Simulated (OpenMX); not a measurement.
Runs of OpenMX 3.8.5 on TiTe. It takes space group F-43m (No. 216, cubic). The conventional cell has a = 6.621 Å, b = 6.621 Å, c = 6.621 Å, α = 90.00°, β = 90.00°, γ = 90.00°. Ti (site symmetry -43m) has 4 Te at 2.87 Å as nearest neighbours. Te (site symmetry -43m) has 4 Ti at 2.87 Å as nearest neighbours. The cell comes from a database or a generator and needn't be the stable form of this composition.

| task | level | potentials or basis | spin | U | start of the occupations | k mesh for the DOS | other keys | gap on the mesh (eV) | moment (μB) |
| --- | --- | --- | --- | --- | --- | --- | --- | --- | --- |
| density of states | PBE+U | OpenMX 2013 PBE set, Ti7.0-s2p2d1, Te7.0-s3p2d2, grid cutoff 350 Ry | collinear, random start | Ti U = 6.2 eV | orbital polarisation | 6 × 6 × 6 | scf.energycutoff = 350; scf.BufferL.VNA = 4; scf.RadialF.VNA = 8 | (a) | 2.00 |
| atomic charges | LDA+U | OpenMX 2013 LDA set, Ti7.0-s2p2d1, Te7.0-s3p2d2, grid cutoff 500 Ry | non-collinear, zero start, SOC | Ti U = 2 eV | no orbital polarisation | - | - | none | 0.00 |
| density of states | LDA+U | OpenMX 2013 PBE set, Ti7.0-s3p2d2, Te7.0-s3p2d2f1, grid cutoff 500 Ry | collinear, ferromagnetic start | Ti U = 7 eV | orbital polarisation | 6 × 6 × 6 | - | (b) | 2.00 |
| single point | PBE+U | OpenMX 2013 PBE set, Ti7.0-s3p2d2, Te7.0-s3p2d2f1, grid cutoff 500 Ry | collinear, ferromagnetic start | Ti U = 4 eV | extended orbital polarisation | - | - | 2.25 | 2.00 |

Alike in all rows: cell as given; k mesh 5 × 5 × 5; smearing fermi-dirac 0.05 eV.

Task: Fill in the values left out.

Result: (a) 2.65; (b) 2.74.

Caveats: U acts on the first radial function of the shell alone, so its value doesn't carry over to other programs; the basis of atomic orbitals isn't converged, which shifts pressures, moduli and gaps; the U is typed as a test and isn't derived for this compound; spin-orbit coupling is left out, which moves the levels of the heavy elements (some runs); an odd mesh through Γ misses points on the zone boundary, where band edges often lie (some runs).

A k mesh can miss the band edges, and rows without SOC leave out spin-orbit coupling on Te.

A gap of «none» marks a metal or a gap under the smearing width.

Time and hardware: 4 timed runs behind this (inputs of 2 atoms) needed 56 s to 5.1 min of wall time each, on one thread of Arm Neoverse V2. Among them: PBE+U single point, 2.1 min. Launch command of the longest: `openmx TiTe.dat -nt 1 > TiTe.std`. The hosts were shared with other jobs, which can slow a run.
